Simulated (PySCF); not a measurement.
# CH₉GaN₂: core binding energies at several levels of theory

Aim: compute the core binding energies of CH₉GaN₂ (`C[NH][GaH2-][NH3+]`) at several levels, and see how far they spread and what each costs.

Computed with PySCF 2.14.0, with density-fitted response routines of our own, on a single molecule in the gas phase. Atoms are numbered from 0 throughout.

**1. The starting structure**

13 atoms, charge 0, multiplicity 1; geometry from: GFN2-xTB. The atoms were then displaced at random by about 0.01 Å, so the start is not that level's minimum.

Bonds of the start (Å): C0–N1 1.46, N1–Ga2 1.84, Ga2–N3 2.16, C0–H4 1.12, C0–H5 1.11, C0–H6 1.08, N1–H7 1.01, Ga2–H8 1.53, Ga2–H9 1.52, N3–H10 1.04, N3–H11 1.04, N3–H12 1.00.

**2. Geometry optimisation at PBE0-D3(BJ)/def2-SVP**

Job settings and geometry (Å):

```
{"job": {"xc": "PBE0", "basis": "def2-SVP", "d3": "d3bj", "grid": 1, "shake": 0.01, "kind": "geom"}, "charge": 0, "multiplicity": 1}
C      1.974040     0.373740     0.002360
N      0.940180    -0.599550     0.349200
Ga    -0.612200    -0.947650    -0.580750
N     -1.880650     0.565710     0.292630
H      1.562140     1.010560    -0.825540
H      2.179810     1.060660     0.845290
H      2.901520    -0.055420    -0.341130
H      1.349240    -1.262400     0.998920
H     -1.348290    -2.203920    -0.104510
H     -0.700840    -0.431810    -2.012630
H     -2.008920     0.392450     1.305910
H     -2.841430     0.593570    -0.101040
H     -1.508780     1.487170     0.160950
```

Command:

```sh
$ OMP_NUM_THREADS=1 python probes_run.py task.json out
```

This one command runs all jobs of the session in turn.

Standard output:

```text
step   0  E = -2077.10143402  max force = 0.042523
step   1  E = -2077.10592645  max force = 0.008490
step   2  E = -2077.10643339  max force = 0.002922
step   3  E = -2077.10662135  max force = 0.004563
step   4  E = -2077.10675472  max force = 0.002078
step   5  E = -2077.10692243  max force = 0.000940
step   6  E = -2077.10694201  max force = 0.000673
step   7  E = -2077.10695287  max force = 0.000235
optimisation converged
```

It took 48 s on 1 thread of Arm Neoverse V1, shared host; peak memory 0.51 GiB.

Relaxation path:

```csv
step,energy from step 0 (eV),largest force component (eV/Å)
0,0.0000,2.1866
1,-0.1222,0.4366
2,-0.1360,0.1503
3,-0.1412,0.2346
4,-0.1448,0.1069
5,-0.1493,0.0483
6,-0.1499,0.0346
7,-0.1502,0.0121
```

Distances of close pairs at the start and the end, largest changes first:

```csv
bond,before (Å),after (Å),change (Å)
Ga2–H9,1.525,1.581,+0.057
Ga2–H8,1.532,1.579,+0.048
C0–H6,1.078,1.110,+0.032
C0–N1,1.462,1.437,-0.024
Ga2–N3,2.159,2.179,+0.020
C0–H4,1.123,1.103,-0.020
N3–H11,1.039,1.020,-0.019
N3–H12,1.002,1.020,+0.017
```

The next job starts from the end point, and lists it.

```csv
at the end point,value
point group (found at 0.08 Å tolerance),C1
"rotational constants (GHz, main isotopes)","6.704, 2.784, 2.215"
dipole moment (D),4.51
```

**3. Core holes by ΔSCF: SCAN, X2C**

Job settings and geometry (Å):

```
{"job": {"kind": "xps"}, "charge": 0, "multiplicity": 1}
C      1.992233     0.377246    -0.055662
N      0.935183    -0.507100     0.352524
Ga    -0.605322    -0.898433    -0.607216
N     -1.955222     0.500004     0.377440
H      1.667532     0.984137    -0.917774
H      2.295346     1.096637     0.734099
H      2.919632    -0.139836    -0.378347
H      1.232251    -1.168599     1.061180
H     -1.327866    -2.242711    -0.200334
H     -0.676603    -0.268597    -2.055951
H     -1.942747     0.324506     1.381876
H     -2.922544     0.463048     0.056607
H     -1.610184     1.448242     0.230812
```

Method: delta-SCF UKS SCAN, pcX-2 on the ionised atom, pcseg-1 elsewhere, spin-free X2C.

Standard output:

```text
ground state, core basis on atom 0 (C), 145 functions
  cycle   1  E = -2092.63947918  |g| = 5.80e-01
  cycle   2  E = -2092.40622361  |g| = 1.10e+00
  cycle   3  E = -2092.71366734  |g| = 1.82e-01
  cycle   4  E = -2092.72146041  |g| = 6.24e-02
  cycle   5  E = -2092.72228577  |g| = 1.45e-02
  cycle   6  E = -2092.72234559  |g| = 3.32e-03
  cycle   7  E = -2092.72234938  |g| = 1.54e-03
  cycle   8  E = -2092.72235003  |g| = 2.56e-04
  E(ground) = -2092.98734549 Eh
hole in C 1s of atom 0
  cycle   1  E = -2081.48066396  |g| = 1.50e+00
  cycle   2  E = -2080.71249104  |g| = 1.88e+00
  cycle   3  E = -2081.99258922  |g| = 3.21e-01
  cycle   4  E = -2082.03269038  |g| = 9.04e-02
  cycle   5  E = -2082.03499836  |g| = 5.77e-02
  cycle   6  E = -2082.03638624  |g| = 1.23e-02
  cycle   7  E = -2082.03647162  |g| = 4.44e-03
  cycle   8  E = -2082.03648724  |g| = 1.65e-03
  cycle   9  E = -2082.03649183  |g| = 7.94e-04
  cycle  10  E = -2082.03649209  |g| = 2.08e-04
  E(ion) = -2082.30032947 Eh   <S^2> = 0.7708   hole on atom = 1.000   binding energy = 290.809 eV
ground state, core basis on atom 1 (N), 145 functions
  cycle   1  E = -2092.73672715  |g| = 7.40e-02
  cycle   2  E = -2092.73667230  |g| = 2.59e-02
  cycle   3  E = -2092.73658296  |g| = 3.33e-02
  cycle   4  E = -2092.73680596  |g| = 5.77e-03
  cycle   5  E = -2092.73681784  |g| = 5.50e-04
  cycle   6  E = -2092.73681613  |g| = 9.31e-05
  E(ground) = -2093.00048377 Eh
hole in N 1s of atom 1
  cycle   1  E = -2077.20776442  |g| = 1.87e+00
  cycle   2  E = -2076.51388165  |g| = 2.12e+00
  cycle   3  E = -2077.87933965  |g| = 3.75e-01
  cycle   4  E = -2077.92392396  |g| = 7.83e-02
  cycle   5  E = -2077.92593025  |g| = 3.82e-02
  cycle   6  E = -2077.92657329  |g| = 9.95e-03
  cycle   7  E = -2077.92662064  |g| = 3.27e-03
  cycle   8  E = -2077.92662691  |g| = 1.18e-03
  cycle   9  E = -2077.92662705  |g| = 4.63e-04
  E(ion) = -2078.18958470 Eh   <S^2> = 0.7658   hole on atom = 1.000   binding energy = 403.025 eV
ground state, core basis on atom 3 (N), 145 functions
  cycle   1  E = -2092.73395620  |g| = 7.26e-02
  cycle   2  E = -2092.73391812  |g| = 1.91e-02
  cycle   3  E = -2092.73379262  |g| = 3.03e-02
  cycle   4  E = -2092.73399837  |g| = 2.60e-03
  cycle   5  E = -2092.73400255  |g| = 5.69e-04
  cycle   6  E = -2092.73400222  |g| = 1.42e-04
  E(ground) = -2092.99795704 Eh
hole in N 1s of atom 3
  cycle   1  E = -2077.09683096  |g| = 1.85e+00
  cycle   2  E = -2073.70771292  |g| = 2.66e+00
  cycle   3  E = -2077.29796474  |g| = 9.58e-01
  cycle   4  E = -2077.65405990  |g| = 5.15e-01
  cycle   5  E = -2077.76805418  |g| = 1.68e-01
  cycle   6  E = -2077.78001470  |g| = 5.13e-02
  cycle   7  E = -2077.78145613  |g| = 1.24e-02
  cycle   8  E = -2077.78153032  |g| = 4.81e-03
  cycle   9  E = -2077.78154900  |g| = 1.54e-03
  cycle  10  E = -2077.78154897  |g| = 6.81e-04
  cycle  11  E = -2077.78154943  |g| = 1.47e-04
  E(ion) = -2078.04518033 Eh   <S^2> = 0.7666   hole on atom = 1.000   binding energy = 406.886 eV
```

Wall time 21 s (1 thread of Arm Neoverse V1, shared host); peak memory 0.49 GiB.

Binding energies by hole, beside the orbital energy of the ground state; the difference holds orbital relaxation and, for a density functional, its self-interaction error:

```csv
hole,stands for,environment,ΔSCF (eV),−ε (eV),⟨S²⟩
C1s on C0,C0,methyl carbon bonded to N,290.81,273.5,0.771
N1s on N1,N1,"nitrogen bonded to C, Ga, H",403.03,384.4,0.766
N1s on N3,N3,donor nitrogen of a Lewis adduct,406.89,387.4,0.767
```

**4. Core holes by ΔSCF: B3LYP, X2C**

Same as in step 3 but for these lines:

```diff
@@ -1,2 +1,2 @@
-{"job": {"kind": "xps"}, "charge": 0, "multiplicity": 1}
+{"job": {"kind": "xps", "xc": "B3LYP"}, "charge": 0, "multiplicity": 1}
 C      1.992233     0.377246    -0.055662
```

Level: delta-SCF UKS B3LYP, pcX-2 on the ionised atom, pcseg-1 elsewhere, spin-free X2C.

Standard output:

```text
ground state, core basis on atom 0 (C), 145 functions
  cycle   1  E = -2092.87109976  |g| = 5.11e-01
  cycle   2  E = -2092.75312317  |g| = 8.68e-01
  cycle   3  E = -2092.93334362  |g| = 1.11e-01
  cycle   4  E = -2092.93584954  |g| = 4.40e-02
  cycle   5  E = -2092.93625051  |g| = 8.59e-03
  cycle   6  E = -2092.93627158  |g| = 2.44e-03
  cycle   7  E = -2092.93627275  |g| = 3.83e-04
  E(ground) = -2092.93941282 Eh
hole in C 1s of atom 0
  cycle   1  E = -2081.69743690  |g| = 1.51e+00
  cycle   2  E = -2081.16665575  |g| = 1.75e+00
  cycle   3  E = -2082.21847745  |g| = 2.61e-01
  cycle   4  E = -2082.24527841  |g| = 4.53e-02
  cycle   5  E = -2082.24598599  |g| = 2.30e-02
  cycle   6  E = -2082.24621864  |g| = 5.60e-03
  cycle   7  E = -2082.24623652  |g| = 1.61e-03
  cycle   8  E = -2082.24623797  |g| = 9.24e-04
  cycle   9  E = -2082.24623892  |g| = 4.58e-04
  E(ion) = -2082.24937615 Eh   <S^2> = 0.7605   hole on atom = 1.000   binding energy = 290.891 eV
ground state, core basis on atom 1 (N), 145 functions
  cycle   1  E = -2092.94937538  |g| = 5.36e-02
  cycle   2  E = -2092.94927616  |g| = 2.90e-02
  cycle   3  E = -2092.94926830  |g| = 2.96e-02
  cycle   4  E = -2092.94944690  |g| = 1.60e-03
  cycle   5  E = -2092.94944696  |g| = 2.90e-04
  E(ground) = -2092.95275413 Eh
hole in N 1s of atom 1
  cycle   1  E = -2077.43036774  |g| = 1.88e+00
  cycle   2  E = -2076.85480490  |g| = 2.07e+00
  cycle   3  E = -2078.11157186  |g| = 2.98e-01
  cycle   4  E = -2078.14005899  |g| = 6.06e-02
  cycle   5  E = -2078.14125415  |g| = 2.53e-02
  cycle   6  E = -2078.14153469  |g| = 4.97e-03
  cycle   7  E = -2078.14154617  |g| = 2.02e-03
  cycle   8  E = -2078.14154768  |g| = 6.68e-04
  cycle   9  E = -2078.14154812  |g| = 2.01e-04
  E(ion) = -2078.14483115 Eh   <S^2> = 0.7592   hole on atom = 1.000   binding energy = 402.944 eV
ground state, core basis on atom 3 (N), 145 functions
  cycle   1  E = -2092.94685807  |g| = 5.47e-02
  cycle   2  E = -2092.94675411  |g| = 3.02e-02
  cycle   3  E = -2092.94680074  |g| = 2.57e-02
  cycle   4  E = -2092.94693894  |g| = 3.01e-03
  cycle   5  E = -2092.94694292  |g| = 3.54e-04
  E(ground) = -2092.94997898 Eh
hole in N 1s of atom 3
  cycle   1  E = -2077.31824880  |g| = 1.86e+00
  cycle   2  E = -2075.71802278  |g| = 2.28e+00
  cycle   3  E = -2077.65465119  |g| = 8.37e-01
  cycle   4  E = -2077.92630916  |g| = 3.96e-01
  cycle   5  E = -2077.99042970  |g| = 9.90e-02
  cycle   6  E = -2077.99456951  |g| = 2.34e-02
  cycle   7  E = -2077.99482355  |g| = 6.48e-03
  cycle   8  E = -2077.99484898  |g| = 2.01e-03
  cycle   9  E = -2077.99484986  |g| = 6.05e-04
  cycle  10  E = -2077.99485098  |g| = 2.31e-04
  E(ion) = -2077.99780050 Eh   <S^2> = 0.7606   hole on atom = 1.000   binding energy = 406.870 eV
```

Wall time 27 s (1 thread of Arm Neoverse V1, shared host); peak memory 0.6 GiB.

Binding energies by hole, beside the orbital energy of the ground state; the difference holds orbital relaxation and, for a density functional, its self-interaction error:

```csv
hole,stands for,environment,ΔSCF (eV),−ε (eV),⟨S²⟩
C1s on C0,C0,methyl carbon bonded to N,290.89,276.9,0.761
N1s on N1,N1,"nitrogen bonded to C, Ga, H",402.94,388.2,0.759
N1s on N3,N3,donor nitrogen of a Lewis adduct,406.87,391.1,0.761
```

**5. X-ray photoelectron lines: PBE0, X2C**

Same as in step 4 but for these lines:

```diff
@@ -1,2 +1,2 @@
-{"job": {"kind": "xps", "xc": "B3LYP"}, "charge": 0, "multiplicity": 1}
+{"job": {"kind": "xps", "xc": "PBE0"}, "charge": 0, "multiplicity": 1}
 C      1.992233     0.377246    -0.055662
```

Method: delta-SCF UKS PBE0, pcX-2 on the ionised atom, pcseg-1 elsewhere, spin-free X2C.

Standard output:

```text
ground state, core basis on atom 0 (C), 145 functions
  cycle   1  E = -2092.38198998  |g| = 4.46e-01
  cycle   2  E = -2092.32625941  |g| = 6.68e-01
  cycle   3  E = -2092.43146692  |g| = 7.86e-02
  cycle   4  E = -2092.43271456  |g| = 3.11e-02
  cycle   5  E = -2092.43291624  |g| = 6.46e-03
  cycle   6  E = -2092.43292380  |g| = 1.56e-03
  cycle   7  E = -2092.43292464  |g| = 3.57e-04
  E(ground) = -2092.43601202 Eh
hole in C 1s of atom 0
  cycle   1  E = -2081.21706357  |g| = 1.51e+00
  cycle   2  E = -2080.84377124  |g| = 1.61e+00
  cycle   3  E = -2081.73927269  |g| = 2.49e-01
  cycle   4  E = -2081.76361274  |g| = 4.62e-02
  cycle   5  E = -2081.76430159  |g| = 2.54e-02
  cycle   6  E = -2081.76459355  |g| = 4.51e-03
  cycle   7  E = -2081.76460714  |g| = 1.69e-03
  cycle   8  E = -2081.76461157  |g| = 9.76e-04
  cycle   9  E = -2081.76461150  |g| = 4.15e-04
  E(ion) = -2081.76768946 Eh   <S^2> = 0.7638   hole on atom = 1.000   binding energy = 290.300 eV
ground state, core basis on atom 1 (N), 145 functions
  cycle   1  E = -2092.44663225  |g| = 7.33e-02
  cycle   2  E = -2092.44657558  |g| = 2.57e-02
  cycle   3  E = -2092.44652057  |g| = 3.08e-02
  cycle   4  E = -2092.44671229  |g| = 2.30e-03
  cycle   5  E = -2092.44671515  |g| = 2.32e-04
  E(ground) = -2092.44992342 Eh
hole in N 1s of atom 1
  cycle   1  E = -2076.94246248  |g| = 1.88e+00
  cycle   2  E = -2076.50806546  |g| = 1.95e+00
  cycle   3  E = -2077.62816888  |g| = 2.81e-01
  cycle   4  E = -2077.65403810  |g| = 5.37e-02
  cycle   5  E = -2077.65500762  |g| = 2.06e-02
  cycle   6  E = -2077.65519738  |g| = 4.31e-03
  cycle   7  E = -2077.65520750  |g| = 1.90e-03
  cycle   8  E = -2077.65520772  |g| = 7.15e-04
  cycle   9  E = -2077.65520886  |g| = 1.86e-04
  E(ion) = -2077.65838481 Eh   <S^2> = 0.7614   hole on atom = 1.000   binding energy = 402.498 eV
ground state, core basis on atom 3 (N), 145 functions
  cycle   1  E = -2092.44365155  |g| = 7.45e-02
  cycle   2  E = -2092.44351389  |g| = 3.42e-02
  cycle   3  E = -2092.44351603  |g| = 3.38e-02
  cycle   4  E = -2092.44376414  |g| = 2.31e-03
  cycle   5  E = -2092.44376566  |g| = 3.06e-04
  E(ground) = -2092.44676249 Eh
hole in N 1s of atom 3
  cycle   1  E = -2076.83216222  |g| = 1.86e+00
  cycle   2  E = -2075.48441050  |g| = 2.16e+00
  cycle   3  E = -2077.21043933  |g| = 7.84e-01
  cycle   4  E = -2077.45783083  |g| = 3.44e-01
  cycle   5  E = -2077.50672195  |g| = 8.36e-02
  cycle   6  E = -2077.50963057  |g| = 1.81e-02
  cycle   7  E = -2077.50977915  |g| = 5.63e-03
  cycle   8  E = -2077.50979792  |g| = 1.66e-03
  cycle   9  E = -2077.50980026  |g| = 5.83e-04
  cycle  10  E = -2077.50980010  |g| = 1.99e-04
  E(ion) = -2077.51271094 Eh   <S^2> = 0.7614   hole on atom = 1.000   binding energy = 406.376 eV
```

Run time: 26 s. Hardware: 1 thread of Arm Neoverse V1, shared host; peak memory 0.57 GiB.

The holes in one table. −ε is the ground-state orbital energy:

```csv
hole,stands for,environment,ΔSCF (eV),−ε (eV),⟨S²⟩
C1s on C0,C0,methyl carbon bonded to N,290.30,278.2,0.764
N1s on N1,N1,"nitrogen bonded to C, Ga, H",402.50,390.0,0.761
N1s on N3,N3,donor nitrogen of a Lewis adduct,406.38,392.9,0.761
```

**6. Core-electron binding energies: PBE, X2C**

Same as in step 5 but for these lines:

```diff
@@ -1,2 +1,2 @@
-{"job": {"kind": "xps", "xc": "PBE0"}, "charge": 0, "multiplicity": 1}
+{"job": {"kind": "xps", "xc": "PBE"}, "charge": 0, "multiplicity": 1}
 C      1.992233     0.377246    -0.055662
```

With the program's defaults for keys left out, this is: delta-SCF UKS PBE, pcX-2 on the ionised atom, pcseg-1 elsewhere, spin-free X2C.

Standard output:

```text
ground state, core basis on atom 0 (C), 145 functions
  cycle   1  E = -2092.29223470  |g| = 6.03e-01
  cycle   2  E = -2091.74857015  |g| = 1.50e+00
  cycle   3  E = -2092.36348331  |g| = 2.95e-01
  cycle   4  E = -2092.38356091  |g| = 8.84e-02
  cycle   5  E = -2092.38507807  |g| = 2.75e-02
  cycle   6  E = -2092.38527698  |g| = 8.54e-03
  cycle   7  E = -2092.38529617  |g| = 1.96e-03
  cycle   8  E = -2092.38529576  |g| = 3.00e-04
  E(ground) = -2092.38939009 Eh
hole in C 1s of atom 0
  cycle   1  E = -2081.18056002  |g| = 1.52e+00
  cycle   2  E = -2079.71835521  |g| = 2.27e+00
  cycle   3  E = -2081.64262839  |g| = 4.12e-01
  cycle   4  E = -2081.67737707  |g| = 3.47e-01
  cycle   5  E = -2081.72731028  |g| = 8.64e-02
  cycle   6  E = -2081.73056617  |g| = 1.41e-02
  cycle   7  E = -2081.73067928  |g| = 4.38e-03
  cycle   8  E = -2081.73068526  |g| = 2.17e-03
  cycle   9  E = -2081.73068599  |g| = 4.36e-04
  E(ion) = -2081.73478561 Eh   <S^2> = 0.7611   hole on atom = 1.000   binding energy = 289.927 eV
ground state, core basis on atom 1 (N), 145 functions
  cycle   1  E = -2092.39832530  |g| = 9.16e-02
  cycle   2  E = -2092.39791857  |g| = 4.88e-02
  cycle   3  E = -2092.39729973  |g| = 7.24e-02
  cycle   4  E = -2092.39842566  |g| = 3.84e-03
  cycle   5  E = -2092.39842928  |g| = 7.34e-04
  cycle   6  E = -2092.39842836  |g| = 1.87e-04
  E(ground) = -2092.40271270 Eh
hole in N 1s of atom 1
  cycle   1  E = -2076.90161951  |g| = 1.89e+00
  cycle   2  E = -2075.85334444  |g| = 2.37e+00
  cycle   3  E = -2077.55958235  |g| = 3.95e-01
  cycle   4  E = -2077.61089663  |g| = 1.16e-01
  cycle   5  E = -2077.61558192  |g| = 5.31e-02
  cycle   6  E = -2077.61677976  |g| = 1.01e-02
  cycle   7  E = -2077.61682194  |g| = 2.95e-03
  cycle   8  E = -2077.61682683  |g| = 7.32e-04
  cycle   9  E = -2077.61682438  |g| = 2.47e-04
  E(ion) = -2077.62106840 Eh   <S^2> = 0.7591   hole on atom = 1.000   binding energy = 402.229 eV
ground state, core basis on atom 3 (N), 145 functions
  cycle   1  E = -2092.39590999  |g| = 9.19e-02
  cycle   2  E = -2092.39553591  |g| = 4.78e-02
  cycle   3  E = -2092.39507571  |g| = 6.53e-02
  cycle   4  E = -2092.39601477  |g| = 8.39e-03
  cycle   5  E = -2092.39602798  |g| = 7.39e-04
  cycle   6  E = -2092.39602941  |g| = 1.45e-04
  E(ground) = -2092.40001254 Eh
hole in N 1s of atom 3
  cycle   1  E = -2076.79799240  |g| = 1.87e+00
  cycle   2  E = -2068.74771790  |g| = 3.54e+00
  cycle   3  E = -2076.96921844  |g| = 9.38e-01
  cycle   4  E = -2076.69205127  |g| = 1.15e+00
  cycle   5  E = -2077.42011210  |g| = 3.23e-01
  cycle   6  E = -2077.47079792  |g| = 1.26e-01
  cycle   7  E = -2077.47780267  |g| = 4.26e-02
  cycle   8  E = -2077.47900102  |g| = 7.95e-03
  cycle   9  E = -2077.47903724  |g| = 1.67e-03
  cycle  10  E = -2077.47903344  |g| = 6.70e-04
  cycle  11  E = -2077.47903478  |g| = 1.32e-04
  E(ion) = -2077.48292167 Eh   <S^2> = 0.7622   hole on atom = 1.000   binding energy = 405.915 eV
```

Wall time 13 s (1 thread of Arm Neoverse V1, shared host); peak memory 0.56 GiB.

Binding energies by hole, beside the orbital energy of the ground state; the difference holds orbital relaxation and, for a density functional, its self-interaction error:

```csv
hole,stands for,environment,ΔSCF (eV),−ε (eV),⟨S²⟩
C1s on C0,C0,methyl carbon bonded to N,289.93,269.0,0.761
N1s on N1,N1,"nitrogen bonded to C, Ga, H",402.23,379.3,0.759
N1s on N3,N3,donor nitrogen of a Lewis adduct,405.91,382.0,0.762
```

**7. Core-electron binding energies: HF, X2C**

Same as in step 6 but for these lines:

```diff
@@ -1,2 +1,2 @@
-{"job": {"kind": "xps", "xc": "PBE"}, "charge": 0, "multiplicity": 1}
+{"job": {"kind": "xps", "xc": "HF"}, "charge": 0, "multiplicity": 1}
 C      1.992233     0.377246    -0.055662
```

Method: delta-SCF UKS HF, pcX-2 on the ionised atom, pcseg-1 elsewhere, spin-free X2C.

Standard output:

```text
ground state, core basis on atom 0 (C), 145 functions
  cycle   1  E = -2090.14787161  |g| = 3.79e-01
  cycle   2  E = -2090.19292536  |g| = 1.50e-01
  cycle   3  E = -2090.19818489  |g| = 5.87e-02
  cycle   4  E = -2090.19913205  |g| = 8.21e-03
  cycle   5  E = -2090.19915779  |g| = 2.62e-03
  cycle   6  E = -2090.19916058  |g| = 7.39e-04
  cycle   7  E = -2090.19916089  |g| = 2.08e-04
  E(ground) = -2090.19916089 Eh
hole in C 1s of atom 0
  cycle   1  E = -2078.96882126  |g| = 1.49e+00
  cycle   2  E = -2079.32182021  |g| = 7.62e-01
  cycle   3  E = -2079.50988229  |g| = 1.07e-01
  cycle   4  E = -2079.51473813  |g| = 2.44e-02
  cycle   5  E = -2079.51534835  |g| = 1.66e-02
  cycle   6  E = -2079.51581115  |g| = 9.57e-03
  cycle   7  E = -2079.51606309  |g| = 2.74e-03
  cycle   8  E = -2079.51608189  |g| = 6.50e-04
  cycle   9  E = -2079.51608256  |g| = 2.30e-04
  E(ion) = -2079.51608256 Eh   <S^2> = 0.7912   hole on atom = 1.000   binding energy = 290.701 eV
ground state, core basis on atom 1 (N), 145 functions
  cycle   1  E = -2090.21504117  |g| = 3.23e-02
  cycle   2  E = -2090.21517378  |g| = 6.11e-03
  cycle   3  E = -2090.21518314  |g| = 3.18e-03
  cycle   4  E = -2090.21518553  |g| = 6.30e-04
  cycle   5  E = -2090.21518576  |g| = 2.08e-04
  E(ground) = -2090.21518576 Eh
hole in N 1s of atom 1
  cycle   1  E = -2074.71565713  |g| = 1.85e+00
  cycle   2  E = -2075.11879855  |g| = 1.06e+00
  cycle   3  E = -2075.41911805  |g| = 1.12e-01
  cycle   4  E = -2075.42359262  |g| = 2.21e-02
  cycle   5  E = -2075.42411353  |g| = 1.25e-02
  cycle   6  E = -2075.42434659  |g| = 5.52e-03
  cycle   7  E = -2075.42439911  |g| = 1.77e-03
  cycle   8  E = -2075.42440385  |g| = 6.49e-04
  cycle   9  E = -2075.42440434  |g| = 2.70e-04
  E(ion) = -2075.42440434 Eh   <S^2> = 0.7781   hole on atom = 1.000   binding energy = 402.478 eV
ground state, core basis on atom 3 (N), 145 functions
  cycle   1  E = -2090.21003276  |g| = 3.29e-02
  cycle   2  E = -2090.21014968  |g| = 1.15e-02
  cycle   3  E = -2090.21017421  |g| = 4.30e-03
  cycle   4  E = -2090.21017856  |g| = 4.46e-04
  E(ground) = -2090.21017856 Eh
hole in N 1s of atom 3
  cycle   1  E = -2074.58677145  |g| = 1.83e+00
  cycle   2  E = -2075.01887792  |g| = 9.57e-01
  cycle   3  E = -2075.25537779  |g| = 1.02e-01
  cycle   4  E = -2075.25897462  |g| = 2.20e-02
  cycle   5  E = -2075.25945328  |g| = 1.40e-02
  cycle   6  E = -2075.25968794  |g| = 6.69e-03
  cycle   7  E = -2075.25976312  |g| = 1.83e-03
  cycle   8  E = -2075.25976879  |g| = 4.41e-04
  E(ion) = -2075.25976879 Eh   <S^2> = 0.7760   hole on atom = 1.000   binding energy = 406.821 eV
```

It took 15 s on 1 thread of Arm Neoverse V1, shared host; peak memory 0.56 GiB.

Binding energies by hole, beside the orbital energy of the ground state; the difference holds orbital relaxation and, for a density functional, its self-interaction error:

```csv
hole,stands for,environment,ΔSCF (eV),−ε (eV),⟨S²⟩
C1s on C0,C0,methyl carbon bonded to N,290.70,305.6,0.791
N1s on N1,N1,"nitrogen bonded to C, Ga, H",402.48,421.8,0.778
N1s on N3,N3,donor nitrogen of a Lewis adduct,406.82,425.1,0.776
```

(Continued in part 2 of 2.)
